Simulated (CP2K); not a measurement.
# CH4GeS (SMILES [CH3][Ge][SH]): a chain of runs

Aim: a geometry optimisation (PM6), then vibrational wavenumbers of CH4GeS. 

The calculation is run with CP2K 2026.2.

3 further runs of the same task are left out: 2 that didn't finish, 1 set aside as unsound or not needed.

**1. Starting point**

CH4GeS: 7 atoms, total charge 0, spin state singlet. SMILES: `[CH3][Ge][SH]`. All atoms were displaced at random from a relaxed shape. The run starts from this shape.

Bond lengths: C1–Ge2 2.032 Å, Ge2–S3 2.225 Å, C1–H4 1.053 Å, C1–H5 1.099 Å, C1–H6 1.033 Å, S3–H7 1.297 Å. Angles: C1–Ge2–S3 97.1°, Ge2–C1–H4 108.3°, Ge2–C1–H5 107.8°, Ge2–C1–H6 110.6°, Ge2–S3–H7 99.1°, H4–C1–H5 111.0°, H4–C1–H6 107.4°, H5–C1–H6 111.8°.

**2. A geometry optimisation at PM6 (run 1)**

mol.inp reads:

```
&GLOBAL
    PROJECT_NAME mol
    RUN_TYPE GEO_OPT
    PRINT_LEVEL LOW
&END GLOBAL

&FORCE_EVAL
    METHOD Quickstep
    &DFT
        CHARGE 0
        MULTIPLICITY 1
        &QS
            METHOD PM6
            EPS_DEFAULT 1.0E-10
            &SE
                &COULOMB
                    CUTOFF [angstrom] 50
                    RC_RANGE [angstrom] 0
                &END COULOMB
                &EXCHANGE
                    CUTOFF [angstrom] 50
                    RC_RANGE [angstrom] 0
                &END EXCHANGE
            &END SE
        &END QS
        &POISSON
            PERIODIC NONE
            POISSON_SOLVER ANALYTIC
        &END POISSON
        &SCF
            SCF_GUESS ATOMIC
            EPS_SCF 1.0E-07
            MAX_SCF 100
            &DIAGONALIZATION
                ALGORITHM STANDARD
            &END DIAGONALIZATION
            &MIXING
                METHOD DIRECT_P_MIXING
                ALPHA 0.4
            &END MIXING
        &END SCF
        &PRINT
            &MOMENTS
                PERIODIC F
                REFERENCE COM
                MAX_MOMENT 1
            &END MOMENTS
            &MULLIKEN OFF
            &END MULLIKEN
            &HIRSHFELD OFF
            &END HIRSHFELD
        &END PRINT
    &END DFT
    &SUBSYS
        &CELL
            ABC [angstrom] 16 15.1 14.2
            PERIODIC NONE
        &END CELL
        &COORD
            C     -0.907965     0.715421    -0.295418
            Ge     0.210351    -0.079603     1.203847
            S      1.570566    -1.285137    -0.078887
            H     -1.370607    -0.074530    -0.816439
            H     -0.233505     1.280459    -0.954235
            H     -1.658263     1.312925     0.087721
            H      2.343028    -1.772989     0.842252
        &END COORD
        &TOPOLOGY
            &CENTER_COORDINATES
            &END CENTER_COORDINATES
        &END TOPOLOGY
    &END SUBSYS
&END FORCE_EVAL

&MOTION
    &GEO_OPT
        OPTIMIZER BFGS
        MAX_ITER 100
        MAX_FORCE 1.0E-04
        RMS_FORCE 6.7E-05
    &END GEO_OPT
    &PRINT
        &TRAJECTORY
            &EACH
                GEO_OPT 1
            &END EACH
        &END TRAJECTORY
        &FORCES ON
            &EACH
                GEO_OPT 1
            &END EACH
        &END FORCES
        &RESTART OFF
        &END RESTART
        &RESTART_HISTORY OFF
        &END RESTART_HISTORY
    &END PRINT
&END MOTION
```

Launch:

```bash
$ OMP_NUM_THREADS=1 cp2k.psmp -i mol.inp -o mol.out
```

Output (excerpt; [...] marks lines left out):

```text
CP2K| version string:                                       CP2K version 2026.2
[...]
 GLOBAL| Method name                                                        CP2K
[...]
 GLOBAL| Run type                                                        GEO_OPT
[...]
                             - Atoms:                                          7
[...]
                             - Spherical basis functions:                     21
[...]
 Number of electrons:                                                         18
[...]
     1 P_Mix/Diag. 0.40E+00    0.0     0.71955681       -11.9971872765 -1.20E+01
[...]
  *** SCF run converged in    36 steps ***
[...]
 ENERGY| Total FORCE_EVAL ( QS ) energy [hartree]            -15.834826583234129
[...]
 OPT| Step number                                                              0
[...]
 OPT| Total energy [hartree]                                      -15.8348265832
[...]
 OPT| Step number                                                             10
[...]
 OPT| Total energy [hartree]                                      -15.8421383704
[...]
 OPT| Step number                                                             11
[...]
 OPT| Total energy [hartree]                                      -15.8421385352
[...]
 ***                    GEOMETRY OPTIMIZATION COMPLETED                      ***
[...]
    26 DIIS/Diag.  0.94E-07    0.0     0.00000010       -15.8421385352 -6.04E-14
  *** SCF run converged in    26 steps ***
  Core-core repulsion energy [eV]:                            691.42085882011611
  Core Hamiltonian energy [eV]:                              -670.00151732346285
  Two-electron integral energy [eV]:                         -905.01170857482498
  Electronic energy [eV]:                                   -1122.50737161087545
  Total energy [eV]:                                         -431.08651279075929
  Atomic reference energy [eV]:                               431.81341052191942
  Heat of formation [kcal/mol]:                                16.76266122642072
[...]
 SE_DIPOLE| Moment [Debye]          1.15745370      -0.96122526      -0.47395242
 SE_DIPOLE| Derivative [a.u.]       0.00000000       0.00000000       0.00000000
 ENERGY| Total FORCE_EVAL ( QS ) energy [hartree]            -15.842138535225342
[...]
```

Run time: 1.2 s. Hardware: 1 thread of Intel Xeon 6975P-C (Granite Rapids), shared host; peak memory 0.19 GiB.

Steps, from the record of the run:

| step | energy from the first frame kept (eV) | largest force (eV/Å) |
| --- | --- | --- |
| 1 | 0.0000 | 1.0369 |
| 2 | -0.0327 | 0.2320 |
| 3 | -0.0349 | 0.0983 |
| 4 | -0.0356 | 0.0458 |
| 5 | -0.0358 | 0.0270 |
| 6 | -0.0362 | 0.0426 |
| 7 | -0.0364 | 0.0320 |
| 8 | -0.0365 | 0.0251 |
| 9 | -0.0366 | 0.0154 |
| 10 | -0.0366 | 0.0128 |
| 11 | -0.0366 | 0.0052 |
| 12 | -0.0366 | 0.0052 |

After the run. Bond lengths: C1–Ge2 1.935 Å, Ge2–S3 2.234 Å, C1–H4 1.096 Å, C1–H5 1.096 Å, C1–H6 1.094 Å, S3–H7 1.353 Å. Angles: C1–Ge2–S3 99.0°, Ge2–C1–H4 112.2°, Ge2–C1–H5 112.2°, Ge2–C1–H6 112.5°, Ge2–S3–H7 102.8°, H4–C1–H5 105.5°, H4–C1–H6 107.0°, H5–C1–H6 107.0°.

**3. The harmonic vibrations at PM6 (run 2)**

qs.inp reads:

```
&FORCE_EVAL
    METHOD QS
    &DFT
        CHARGE 0
        MULTIPLICITY 1
        &QS
            METHOD PM6
            EPS_DEFAULT 1.0E-10
            &SE
                &COULOMB
                    CUTOFF [angstrom] 50
                    RC_RANGE [angstrom] 0
                &END COULOMB
                &EXCHANGE
                    CUTOFF [angstrom] 50
                    RC_RANGE [angstrom] 0
                &END EXCHANGE
            &END SE
        &END QS
        &POISSON
            PERIODIC NONE
            POISSON_SOLVER ANALYTIC
        &END POISSON
        &SCF
            SCF_GUESS ATOMIC
            EPS_SCF 1.0E-08
            MAX_SCF 100
            &DIAGONALIZATION
                ALGORITHM STANDARD
            &END DIAGONALIZATION
            &MIXING
                METHOD DIRECT_P_MIXING
                ALPHA 0.4
            &END MIXING
        &END SCF
        &PRINT
            &MOMENTS
                PERIODIC F
                REFERENCE COM
                MAX_MOMENT 1
            &END MOMENTS
            &MULLIKEN OFF
            &END MULLIKEN
            &HIRSHFELD OFF
            &END HIRSHFELD
        &END PRINT
    &END DFT
    &SUBSYS
        &CELL
            ABC [angstrom] 16.1 15.2 14.1
            PERIODIC NONE
        &END CELL
        &COORD
            C      6.771165     8.478371     6.714556
            Ge     7.843622     7.727761     8.139068
            S      9.253376     6.507023     6.909738
            H      6.281245     7.703620     6.113428
            H      7.372454     9.062058     6.007692
            H      5.984074     9.139629     7.087796
            H     10.051012     5.938284     7.842831
        &END COORD
        &TOPOLOGY
            &CENTER_COORDINATES
            &END CENTER_COORDINATES
        &END TOPOLOGY
    &END SUBSYS
&END FORCE_EVAL

&VIBRATIONAL_ANALYSIS
    DX 0.02
    INTENSITIES T
    NPROC_REP 1
    &PRINT
        &PROGRAM_RUN_INFO ON
        &END PROGRAM_RUN_INFO
    &END PRINT
&END VIBRATIONAL_ANALYSIS

&GLOBAL
    PROJECT_NAME qs
    RUN_TYPE VIBRATIONAL_ANALYSIS
    PRINT_LEVEL LOW
&END GLOBAL
```

Launch:

```bash
$ OMP_NUM_THREADS=1 cp2k.psmp -i qs.inp > qs.out 2>&1
```

Output (excerpt; [...] marks lines left out):

```text
CP2K| version string:                                       CP2K version 2026.2
[...]
 GLOBAL| Method name                                                        CP2K
[...]
 GLOBAL| Run type                                           VIBRATIONAL_ANALYSIS
[...]
                             - Atoms:                                          7
[...]
                             - Spherical basis functions:                     21
[...]
  Dipole moment [Debye]
    X=   -0.00718399 Y=    0.00567308 Z=   -0.00720440     Total=     0.01164890
 VIB|
[...]
 VIB|Frequency (cm^-1)  3.9063660690E+01    1.4694876517E+02    2.9575880352E+02
 VIB|IR int (KM/Mole)   7.2685541240E-01    2.8093508362E+00    1.4298173133E+01
[...]
 VIB|Frequency (cm^-1)  1.2310813824E+03    1.2584880264E+03    2.6809045889E+03
 VIB|IR int (KM/Mole)   6.4605215452E+01    1.9580835738E+02    7.5296370581E+01
[...]
 VIB|Frequency (cm^-1)  2.6882733026E+03    2.6931264209E+03    2.7775503678E+03
 VIB|IR int (KM/Mole)   1.4736065581E+02    6.7951956075E+01    1.1726439618E+02
[...]
```

It took 2.8 s on 1 thread of Intel Xeon 6975P-C (Granite Rapids), shared host; peak memory 0.19 GiB.

**4. Summary of results**

| quantity | value |
| --- | --- |
| run 1, PM6: total energy at the end | -15.84214 Eh |
| run 1, PM6: dipole moment | 1.58 D |
| run 1, PM6: heat of formation | 16.8 kcal/mol |
| run 2, PM6: lowest harmonic wavenumber | 39 cm⁻¹ |
| run 2, PM6: highest harmonic wavenumber | 2778 cm⁻¹ |
| run 2, PM6: zero-point energy | 108.9 kJ/mol |

In words: The optimisation (run 1, PM6) took 11 steps. All 15 modes (run 2, PM6) are real, so the shape is a minimum at this level.
